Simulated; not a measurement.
# EuMn2As2: the cost of one run

Computed with an electronic-structure code (DFT PBE+U (U_eff = 6 eV on Eu 4f), scalar-relativistic, plane waves, PAW, unless a step's input says otherwise).

These runs use a low cutoff (300 eV) and a coarse mesh on purpose, to show what cheap settings give: their numbers aren't properties of the material.

**1. Starting point**

It takes space group P-3m1 (No. 164, trigonal). Conventional cell: a = 4.287 Å, b = 4.287 Å, c = 7.225 Å, α = 90.00°, β = 90.00°, γ = 120.00°. Eu (site symmetry -3m) is surrounded by 6 As at 3.11 Å. Mn (site symmetry 3m) is surrounded by 4 As at 2.60 to 2.62 Å. As (site symmetry 3m) has 4 Mn at 2.60 to 2.62 Å and 3 Eu at 3.11 Å as nearest neighbours.

Coordinates:

```xyz
5
Lattice="4.2870 0.0000 0.0000 -2.1435 3.7127 0.0000 0.0000 0.0000 7.2250" Properties=species:S:1:pos:R:3 pbc="T T T"
Eu    0.0000    0.0000    0.0000
Mn    0.0000    2.4751    4.4795
Mn    2.1435    1.2376    2.7455
As    0.0000    2.4751    1.8785
As    2.1435    1.2376    5.3465
```

The moments start at Eu 7.00; Mn 3.50 μB.

**2. First run, at the start cell**

Contents of input.yaml:

```yaml
crystal:
  lattice:
    - [4.287, 0.0, 0.0]
    - [-2.1435, 3.712650906, 0.0]
    - [0.0, 0.0, 7.225]
  atoms:
    - { symbol: Eu, position: [0.0, 0.0, 0.0], spin: 7.0 }
    - { symbol: Mn, position: [0.3333333333, 0.6666666667, 0.62], spin: 3.5 }
    - { symbol: Mn, position: [0.6666666667, 0.3333333333, 0.38], spin: 3.5 }
    - { symbol: As, position: [0.3333333333, 0.6666666667, 0.26] }
    - { symbol: As, position: [0.6666666667, 0.3333333333, 0.74] }
basis:
  ecutwfc: 300
  ecutrho_ratio: 4
kpoints:
  mp_grid: { grid: [4, 4, 2] }
hamiltonian:
  xc: pbe
  hubbard: { sites: [{ species: Eu, l: f, u_eff: 6.0 }] }
scf:
  occupations: { method: gaussian, width: 0.05 }
output:
  forces: true
  stress: true
  eigenvalues: true
  populations: true
  hubbard: { sites: [{ species: Eu, l: f }] }
magnetization:
  spin_polarized: true
```

Started as:

```sh
dft run input.yaml --threads 2 --pin off --max-ram 5120MiB --backend cpu --events-out ev --progress --plain --runs-dir out
```

What time and memory should one allow on 2 threads of Arm Neoverse V1, shared host?

About 12 s, with a peak of 0.45 GiB.
